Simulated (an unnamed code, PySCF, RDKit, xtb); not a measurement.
# InN3H6: ranking a sample of isomers, part 2 of 2

A sample of isomers of InN3H6 is drawn. Aim: find which of them has the lowest free energy at 298.15 K, then its properties. The sample is small against all isomers, and the most stable one of this formula need not be in it. One structure proposed beforehand is put among the starts (marked given), to see whether the search confirms or beats it.

xtb, the unnamed code and PySCF; isolated molecules. The steps go on from the part before.

## Step 11: c454b at CCSD(T)/def2-SVP

The input, input.yaml:

```yaml
crystal:
  periodic: [false, false, false]
  atoms:
    - symbol: In
      position_ang: [0.849331, -0.111518, -0.081860]
    - symbol: N
      position_ang: [0.021927, -0.260598, 1.773824]
    - symbol: N
      position_ang: [-0.267231, -0.595410, -1.715716]
    - symbol: N
      position_ang: [2.569533, 0.952173, -0.326497]
    - symbol: H
      position_ang: [0.665828, -0.276291, 2.559819]
    - symbol: H
      position_ang: [-0.662355, -0.999522, 1.909504]
    - symbol: H
      position_ang: [0.239927, -0.768221, -2.579184]
    - symbol: H
      position_ang: [-0.952086, -1.336586, -1.596276]
    - symbol: H
      position_ang: [3.090225, 0.785644, -1.183110]
    - symbol: H
      position_ang: [3.225003, 0.943312, 0.449992]
basis:
  gaussian: {orbitals: def2-SVP}
correlation: {method: ccsd_t, frozen_orbitals: {"N": 1, H: 0, In: 4}}
magnetization: {spin_polarized: false, initial_magnetization: 0}
```

Launch:

```console
$ dft run input.yaml --threads 2 --pin off --max-ram 5220MiB --events-out events.jsonl --progress --plain --runs-dir runs
```

The log of the run, shortened:

```text
Warning: RAYON_NUM_THREADS=2 ignored (pool sized by the plan → 2); use --threads N
Functional definition: HF
  name "HF"
[...]
1089 factors; integrals over basis functions are off by at most 4.3e-4 eV
[...]
mean field -9684.92436003 eV, -355.9144055537 hartree, gradient 2.0e-6 eV, S^2 0.000000; 0 other end points of the search recorded, 0 dependent functions left out
7 core orbitals not correlated: weight in the atoms' cores, before any rotation towards them, 1.000 or more for the frozen orbitals, at most 0.000 for the correlated occupied ones
reference -9684.92436003 eV, -355.9144055537 hartree; 17, 17 occupied and 74, 74 virtual orbitals, 1089 factors
second order -16.81293271 eV of doubles, -0.00000000 eV of singles
cycle   1  -17.17711282 eV  change   -3.6e-1 eV  update   1.0e-1
[...]
cycle   9  -17.73444861 eV  change   -1.2e-5 eV  update   3.8e-5
perturbative correction -0.50715097 eV, -0.0186374544 hartree
Total energy: -9703.16595962 eV, -356.5847719738 hartree
```

Run time: 5.4 s. Hardware: 2 threads of Intel Xeon 6975P-C (Granite Rapids), shared host.

## Step 12: The ranking

Energies in kcal/mol from c454a; G adds the thermal terms to the CCSD(T)/def2-SVP + MP2/def2-TZVPP - MP2/def2-SVP energy. The columns left of the relaxed level are at the tight-binding geometries.

| label | SMILES | spin | GFN2-xTB | HF/STO-3G | r2SCAN-D4/def2-SVP | PBE0-D4/def2-SVP | HF/def2-SVP | MP2/def2-SVP | CCSD(T)/def2-SVP + MP2/def2-TZVPP - MP2/def2-SVP | G | share at equilibrium | T1 |
| --- | --- | --- | --- | --- | --- | --- | --- | --- | --- | --- | --- | --- |
| c454a | [NH2][In]([NH2])[NH2] | singlet | 0.0 | 0.0 | 0.0 | 0.0 | 0.0 | 0.0 | 0.0 | 0.0 | 74.3 % | 0.014 |
| c454b | [NH2][In]([NH2])[NH2] | singlet | 0.9 | -0.1 | -0.2 | 0.3 | 0.6 | 0.3 | 0.2 | 0.6 | 25.7 % | 0.014 |
| c478c | N[NH][InH][NH2] | singlet | 24.7 | 46.1 | 40.6 | 34.4 | 37.7 | 41.4 | 44.5 | 43.7 | < 0.1 % | 0.015 |

Lowest found: c454a, `[NH2][In]([NH2])[NH2]`, a singlet of point group Cs. Bond lengths: In1–N2 2.038 Å, In1–N3 2.039 Å, In1–N4 2.038 Å, N2–H5 1.017 Å, N2–H6 1.016 Å, N3–H7 1.017 Å, N3–H8 1.017 Å, N4–H9 1.017 Å, N4–H10 1.016 Å. Some angles: N2–In1–N3 119.6°, N2–In1–N4 120.7°, N3–In1–N4 119.5°, In1–N2–H5 115.9°, In1–N2–H6 116.5°, In1–N3–H7 115.8°, In1–N3–H8 115.8°, In1–N4–H9 115.9°, In1–N4–H10 116.5°, H5–N2–H6 108.0°.

```xyz
10

In   -0.0103    0.0004    0.0184
N    -1.8360    0.6193   -0.6425
N     0.5315   -1.9522   -0.2056
N     1.2097    1.2707    1.0436
H    -2.2324    0.0886   -1.4137
H    -1.9275    1.6077   -0.8613
H     1.1795   -2.3141    0.4894
H    -0.2333   -2.6163   -0.2939
H     2.1990    1.0364    1.0394
H     1.1199    2.2595    0.8260
```

## Step 13: Density, orbitals and dipole (PBE0/def2-TZVPD)

The input, input.yaml:

```yaml
crystal:
  periodic: [false, false, false]
  atoms:
    - symbol: In
      position_ang: [-0.010322, 0.000359, 0.018448]
    - symbol: N
      position_ang: [-1.836047, 0.619308, -0.642536]
    - symbol: "N"
      position_ang: [0.531520, -1.952202, -0.205563]
    - symbol: "N"
      position_ang: [1.209735, 1.270677, 1.043637]
    - symbol: H
      position_ang: [-2.232421, 0.088617, -1.413719]
    - symbol: H
      position_ang: [-1.927503, 1.607748, -0.861302]
    - symbol: H
      position_ang: [1.179506, -2.314084, 0.489444]
    - symbol: H
      position_ang: [-0.233329, -2.616348, -0.293851]
    - symbol: H
      position_ang: [2.198960, 1.036392, 1.039394]
    - symbol: H
      position_ang: [1.119891, 2.259524, 0.826049]
basis:
  gaussian: {orbitals: def2-TZVPD}
hamiltonian: {xc: pbe0}
output: {forces: true, orbitals: {seedname: orbitals}}
```

Launch:

```console
$ dft run input.yaml --threads 2 --pin off --max-ram 5220MiB --events-out events.jsonl --progress --plain --runs-dir runs
```

The log of the run, shortened:

```text
Warning: RAYON_NUM_THREADS=2 ignored (pool sized by the plan → 2); use --threads N
Functional definition: PBE0
  name "PBE0"
[...]
1356 factors; their error is unknown
[...]
mean field -9739.00790690 eV, -357.9019392420 hartree, gradient 1.4e-5 eV, S^2 0.000000; 0 other end points of the search recorded, 0 dependent functions left out
[...]
reference -9739.00795895 eV, -357.9019411546 hartree; 24, 24 occupied and 197, 197 virtual orbitals, 1356 factors
Total energy: -9739.00795895 eV, -357.9019411546 hartree
Atom 0 at    -0.010322     0.000359     0.018448 Å, force     0.001391     0.001452    -0.002879 eV/Å
Atom 1 at    -1.836047     0.619308    -0.642536 Å, force     0.027300     0.056028    -0.157669 eV/Å
Atom 2 at     0.531520    -1.952202    -0.205563 Å, force    -0.066247    -0.084201     0.151839 eV/Å
Atom 3 at     1.209735     1.270677     1.043637 Å, force     0.098297     0.071193    -0.118231 eV/Å
Atom 4 at    -2.232421     0.088617    -1.413719 Å, force     0.101518     0.130509     0.188275 eV/Å
Atom 5 at    -1.927503     1.607748    -0.861302 Å, force     0.036691    -0.245715     0.043302 eV/Å
Atom 6 at     1.179506    -2.314084     0.489444 Å, force    -0.163688     0.093948    -0.165651 eV/Å
Atom 7 at    -0.233329    -2.616348    -0.293851 Å, force     0.184227     0.168484     0.027472 eV/Å
Atom 8 at     2.198960     1.036392     1.039394 Å, force    -0.244251     0.056668    -0.003051 eV/Å
Atom 9 at     1.119891     2.259524     0.826049 Å, force     0.024762    -0.248365     0.036594 eV/Å
Dipole moment:     0.077436     0.063964    -0.164934 e Å
```

Run time: 3.9 s. Hardware: 2 threads of Intel Xeon 6975P-C (Granite Rapids), shared host; peak memory 0.58 GiB.

## Step 14: Frequencies after a tight-binding relaxation (GFN2-xTB)

The input, start.xyz:

```xyz
10
c454a
In    -0.010322     0.000359     0.018448
N     -1.836047     0.619308    -0.642536
N      0.531520    -1.952202    -0.205563
N      1.209735     1.270677     1.043637
H     -2.232421     0.088617    -1.413719
H     -1.927503     1.607748    -0.861302
H      1.179506    -2.314084     0.489444
H     -0.233329    -2.616348    -0.293851
H      2.198960     1.036392     1.039394
H      1.119891     2.259524     0.826049
```

Launch:

```console
$ xtb start.xyz --gfn 2 --ohess tight
```

The log of the run, shortened:

```text
* xtb version 6.7.1
[...]
          :  # basis functions                  28          :
[...]
          :  # electrons                        24          :
[...]
          :  Hamiltonian                  GFN2-xTB          :
[...]
          :  net charge                          0          :
          :  unpaired electrons                  0          :
[...]
   *** convergence criteria satisfied after 11 iterations ***
[...]
   *** GEOMETRY OPTIMIZATION CONVERGED AFTER 9 ITERATIONS ***
[...]
   *** convergence criteria satisfied after 3 iterations ***
[...]
         ::                     SUMMARY                     ::
         :::::::::::::::::::::::::::::::::::::::::::::::::::::
         :: total energy             -12.988846119807 Eh    ::
         :: gradient norm              0.000177893777 Eh/a0 ::
         :: HOMO-LUMO gap              3.026154231317 eV    ::
         ::.................................................::
         :: SCC energy               -13.108203646978 Eh    ::
         :: -> isotropic ES            0.050562788463 Eh    ::
         :: -> anisotropic ES          0.001319228668 Eh    ::
         :: -> anisotropic XC          0.009586987813 Eh    ::
         :: -> dispersion             -0.004260026798 Eh    ::
         :: repulsion energy           0.119357527171 Eh    ::
         :: add. restraining           0.000000000000 Eh    ::
         :: total charge               0.000000000000 e     ::
         :::::::::::::::::::::::::::::::::::::::::::::::::::::
[...]
        12        2.0000           -0.3816893             -10.3863 (HOMO)
        13                         -0.2704802              -7.3601 (LUMO)
[...]
molecular dipole:
                 x           y           z       tot (Debye)
 q only:        0.105       0.127      -0.240
   full:        0.201       0.266      -0.465       1.454
molecular quadrupole (traceless):
[...]
          | TOTAL ENERGY              -12.988846119807 Eh   |
          | TOTAL ENTHALPY            -12.909908471187 Eh   |
          | TOTAL FREE ENERGY         -12.952699316960 Eh   |
          | GRADIENT NORM               0.000177894997 Eh/α |
[...]
```

## Step 15: Electronic excitations (TD-CAM-B3LYP/def2-SVPD)

An in-house driver calls PySCF's response routines at TD-CAM-B3LYP/def2-SVPD; it has no typed input.

The log of the run:

```text
coarse grid: 38280 points
cycle   1  E = -356.8948176615  dE = -2.072e+01  |g| = 1.980e+00  |ddm| = 1.475e+01
cycle   2  E = -357.1863564014  dE = -2.915e-01  |g| = 1.896e+00  |ddm| = 1.023e+01
cycle   3  E = -357.8036953552  dE = -6.173e-01  |g| = 7.518e-02  |ddm| = 2.904e+00
cycle   4  E = -357.8057010238  dE = -2.006e-03  |g| = 2.909e-02  |ddm| = 3.157e-01
cycle   5  E = -357.8059643977  dE = -2.634e-04  |g| = 1.411e-02  |ddm| = 6.542e-02
cycle   6  E = -357.8060196031  dE = -5.521e-05  |g| = 6.361e-03  |ddm| = 2.580e-02
cycle   7  E = -357.8060363954  dE = -1.679e-05  |g| = 8.664e-04  |ddm| = 1.592e-02
cycle   8  E = -357.8060371242  dE = -7.288e-07  |g| = 7.425e-04  |ddm| = 4.744e-03
final grid: 79256 points
cycle   9  E = -357.8060209718  dE =  4.969e-08  |g| = 9.755e-04  |ddm| = 2.986e-03
cycle  10  E = -357.8060208235  dE =  1.484e-07  |g| = 1.284e-03  |ddm| = 2.176e-03
cycle  11  E = -357.8060211795  dE = -3.561e-07  |g| = 3.530e-05  |ddm| = 1.318e-03
cycle  12  E = -357.8060211800  dE = -4.486e-10  |g| = 2.160e-05  |ddm| = 7.869e-05
converged SCF energy = -357.8060211800

Static polarisability (au): isotropic 61.441, principal 50.680 66.273 67.371

Singlet excitations
state   eV       nm        f      main configurations
  1   4.9566    250.1   0.03056   H->L 0.89
  2   5.0499    245.5   0.00404   H-1->L 0.88
  3   5.6746    218.5   0.13932   H-2->L 0.80, H->L+2 0.08
  4   6.2559    198.2   0.04774   H->L+1 0.90
  5   6.4256    193.0   0.08845   H-1->L+1 0.85
  6   6.9409    178.6   0.00374   H->L+3 0.72, H->L+4 0.17
  7   6.9603    178.1   0.01193   H-2->L+1 0.90
  8   6.9993    177.1   0.00990   H->L+2 0.69, H-1->L+4 0.09

Triplet excitations (Tamm-Dancoff, eV): 4.3943 4.6475 4.9783
```

The roots found:

| excited state | energy (eV) | strength |
| --- | --- | --- |
| 1 | 4.957 | 0.0306 |
| 2 | 5.050 | 0.0040 |
| 3 | 5.675 | 0.1393 |
| 4 | 6.256 | 0.0477 |
| 5 | 6.426 | 0.0885 |
| 6 | 6.941 | 0.0037 |
| 7 | 6.960 | 0.0119 |
| 8 | 6.999 | 0.0099 |

## Step 16: The cation at the same geometry (PBE0/def2-TZVPD)

The input, input.yaml:

```yaml
crystal:
  periodic: [false, false, false]
  atoms:
    - {symbol: In, position_ang: [-0.010322, 0.000359, 0.018448]}
    - {symbol: "N", position_ang: [-1.836047, 0.619308, -0.642536]}
    - {symbol: N, position_ang: [0.531520, -1.952202, -0.205563]}
    - {symbol: N, position_ang: [1.209735, 1.270677, 1.043637]}
    - {symbol: H, position_ang: [-2.232421, 0.088617, -1.413719]}
    - {symbol: H, position_ang: [-1.927503, 1.607748, -0.861302]}
    - {symbol: H, position_ang: [1.179506, -2.314084, 0.489444]}
    - {symbol: H, position_ang: [-0.233329, -2.616348, -0.293851]}
    - {symbol: H, position_ang: [2.198960, 1.036392, 1.039394]}
    - {symbol: H, position_ang: [1.119891, 2.259524, 0.826049]}
basis:
  gaussian:
    orbitals: def2-TZVPD
total_charge: 1
magnetization:
  spin_polarized: true
  initial_magnetization: 1
hamiltonian:
  xc: pbe0
```

Launch:

```console
$ dft run input.yaml --threads 2 --pin off --max-ram 5220MiB --events-out events.jsonl --progress --plain --runs-dir runs
```

The log of the run:

```text
Warning: RAYON_NUM_THREADS=2 ignored (pool sized by the plan → 2); use --threads N
Functional definition: PBE0
  name "PBE0"
  parameter a = 0.25
  parameter kappa = 0.804
  parameter beta = 0.06672455060314922
  exchange = (1 - a)*pbe_x(kappa = kappa, mu = beta*pi^2/3) + a*exact_x
  correlation = pbe_c(beta = beta)
1356 factors; their error is unknown
mean field evaluation 1: about -9705.4042 eV, gradient 8.1e1 eV
mean field evaluation 2: about -9657.0037 eV, gradient 1.1e2 eV
mean field evaluation 4: about -9729.8033 eV, gradient 1.0e1 eV
mean field evaluation 8: about -9730.2312 eV, gradient 1.9e-1 eV
mean field evaluation 16: about -9730.2261 eV, gradient 1.2e0 eV
mean field evaluation 32: about -9729.0666 eV, gradient 1.5e1 eV
mean field -9730.26954978 eV, -357.5808105408 hartree, gradient 8.2e-6 eV, S^2 0.782948; 5 other end points of the search recorded, 0 dependent functions left out
reference -9730.26959750 eV, -357.5808122945 hartree; 24, 23 occupied and 197, 198 virtual orbitals, 1356 factors
Total energy: -9730.26959750 eV, -357.5808122945 hartree
```

It took 26 s on 2 threads of Intel Xeon 6975P-C (Granite Rapids), shared host; peak memory 1 GiB.

Difference from the parent: 8.74 eV.

## Step 17: The anion at the same geometry (PBE0/def2-TZVPD)

input.yaml, as its differences from that of step 16:

```diff
@@ -1 +1,4 @@
+basis:
+  gaussian:
+    orbitals: def2-TZVPD
 crystal:
@@ -6,3 +9,3 @@
     - {symbol: N, position_ang: [0.531520, -1.952202, -0.205563]}
-    - {symbol: N, position_ang: [1.209735, 1.270677, 1.043637]}
+    - {symbol: "N", position_ang: [1.209735, 1.270677, 1.043637]}
     - {symbol: H, position_ang: [-2.232421, 0.088617, -1.413719]}
@@ -13,6 +16,3 @@
     - {symbol: H, position_ang: [1.119891, 2.259524, 0.826049]}
-basis:
-  gaussian:
-    orbitals: def2-TZVPD
-total_charge: 1
+total_charge: -1
 magnetization:
@@ -21,2 +21,4 @@
 hamiltonian:
-  xc: pbe0
+  xc: {name: PBE0}
+scf:
+  lower_state_search: off
```

Launch:

```console
$ dft run input.yaml --threads 2 --pin off --max-ram 5220MiB --events-out events.jsonl --progress --plain --runs-dir runs
```

The log of the run, shortened:

```text
Warning: RAYON_NUM_THREADS=2 ignored (pool sized by the plan → 2); use --threads N
Functional definition: PBE0
  name "PBE0"
[...]
1356 factors; their error is unknown
[...]
mean field -9738.93070759 eV, -357.8991022195 hartree, gradient 4.8e-6 eV, S^2 0.750915; 0 other end points of the search recorded, 0 dependent functions left out
reference -9738.93074723 eV, -357.8991036763 hartree; 25, 24 occupied and 196, 197 virtual orbitals, 1356 factors
Total energy: -9738.93074723 eV, -357.8991036763 hartree
Checks for a lower state left out: stability, starts, cluster_reference, orbital_swaps, neighbouring_geometries, increment
```

Wall time 4.5 s (2 threads of Intel Xeon 6975P-C (Granite Rapids), shared host); peak memory 0.66 GiB.

Parent less the species with the added electron: -0.08 eV. The extra electron isn't bound at this geometry, so the number measures the basis, not the molecule.

## Step 18: The triplet at the same geometry (PBE0/def2-TZVPD)

The input, input.yaml:

```yaml
crystal:
  periodic: [false, false, false]
  atoms:
    - symbol: In
      position_ang: [-0.010322, 0.000359, 0.018448]
    - symbol: "N"
      position_ang: [-1.836047, 0.619308, -0.642536]
    - symbol: N
      position_ang: [0.531520, -1.952202, -0.205563]
    - symbol: N
      position_ang: [1.209735, 1.270677, 1.043637]
    - symbol: H
      position_ang: [-2.232421, 0.088617, -1.413719]
    - symbol: H
      position_ang: [-1.927503, 1.607748, -0.861302]
    - symbol: H
      position_ang: [1.179506, -2.314084, 0.489444]
    - symbol: H
      position_ang: [-0.233329, -2.616348, -0.293851]
    - symbol: H
      position_ang: [2.198960, 1.036392, 1.039394]
    - symbol: H
      position_ang: [1.119891, 2.259524, 0.826049]
basis:
  gaussian: {orbitals: def2-TZVPD}
magnetization: {spin_polarized: true, initial_magnetization: 2}
hamiltonian: {xc: pbe0}
```

Launch:

```console
$ dft run input.yaml --threads 2 --pin off --max-ram 5220MiB --events-out events.jsonl --progress --plain --runs-dir runs
```

The log of the run:

```text
Warning: RAYON_NUM_THREADS=2 ignored (pool sized by the plan → 2); use --threads N
Functional definition: PBE0
  name "PBE0"
  parameter a = 0.25
  parameter kappa = 0.804
  parameter beta = 0.06672455060314922
  exchange = (1 - a)*pbe_x(kappa = kappa, mu = beta*pi^2/3) + a*exact_x
  correlation = pbe_c(beta = beta)
1356 factors; their error is unknown
mean field evaluation 1: about -9718.3467 eV, gradient 6.5e1 eV
mean field evaluation 2: about -9673.3477 eV, gradient 1.0e2 eV
mean field evaluation 4: about -9734.5258 eV, gradient 7.0e0 eV
mean field evaluation 8: about -9734.8380 eV, gradient 4.2e-1 eV
mean field evaluation 16: about -9734.8773 eV, gradient 4.7e-3 eV
mean field evaluation 32: about -9734.8773 eV, gradient 5.4e-5 eV
mean field evaluation 64: about -9734.6844 eV, gradient 1.9e0 eV
mean field -9734.87731549 eV, -357.7501428075 hartree, gradient 4.6e-6 eV, S^2 2.016276; 7 other end points of the search recorded, 0 dependent functions left out
reference -9734.87738050 eV, -357.7501451966 hartree; 25, 23 occupied and 196, 198 virtual orbitals, 1356 factors
Total energy: -9734.87738050 eV, -357.7501451966 hartree
```

Wall time 17 s (2 threads of Intel Xeon 6975P-C (Granite Rapids), shared host); peak memory 0.75 GiB.

It lies 4.13 eV above the singlet.

## Step 19: Outcome

The summary covers parts 1 to 2.

| quantity | value |
| --- | --- |
| lowest structure found | [NH2][In]([NH2])[NH2], singlet, Cs |
| next finalist | [NH2][In]([NH2])[NH2], singlet, 0.6 kcal/mol higher in G |
| share at equilibrium, among the finalists | 74.3 % |
| funnel | 7 starts, 5 minima at GFN2-xTB, 6 screening runs, 3 relaxed, 3 ranked |
| harmonic wavenumbers, lowest and highest (PBE0-D4/def2-SVP) | 113 and 3675 cm⁻¹ |
| rotational constants, same geometry | 0.1561, 0.1536, 0.07801 cm⁻¹ |
| dipole moment (PBE0/def2-TZVPD) | 0.93 D |
| HOMO energy (PBE0/def2-TZVPD) | -6.86 eV |
| LUMO energy (PBE0/def2-TZVPD) | -1.08 eV |
| HOMO–LUMO gap (PBE0/def2-TZVPD) | 5.77 eV |
| lowest excitation (TD-CAM-B3LYP/def2-SVPD) | 4.96 eV (f = 0.031) |
| strongest of the states computed, same level | 5.67 eV (f = 0.139) |
| lowest triplet excitation, same level, Tamm-Dancoff | 4.39 eV |
| vertical ionisation energy | 8.74 eV |
| vertical electron affinity | -0.08 eV (unbound: the value depends on the basis) |
| vertical triplet less singlet | +4.13 eV |

What this shows: The lowest structure found is `[NH2][In]([NH2])[NH2]`. The next finalist is drawn with the same bonds. At 0.6 kcal/mol the two aren't resolved. GFN2-xTB, HF/STO-3G, r2SCAN-D4/def2-SVP, PBE0-D4/def2-SVP, HF/def2-SVP and MP2/def2-SVP already put its bonding pattern lowest among the structures in one piece. Spin-orbit coupling, which matters for elements this heavy, is left out. One minimum inside the window was never screened. The structure proposed beforehand is the winner. Lowest found is not proven lowest: the search is finite, and each finalist counts with one conformer. Only 2 drawn patterns were tried, so whole families of isomers are missing, and the result ranks this sample alone. The lowest isomer need not be the one that is made and kept in a bottle, which depends on barriers.
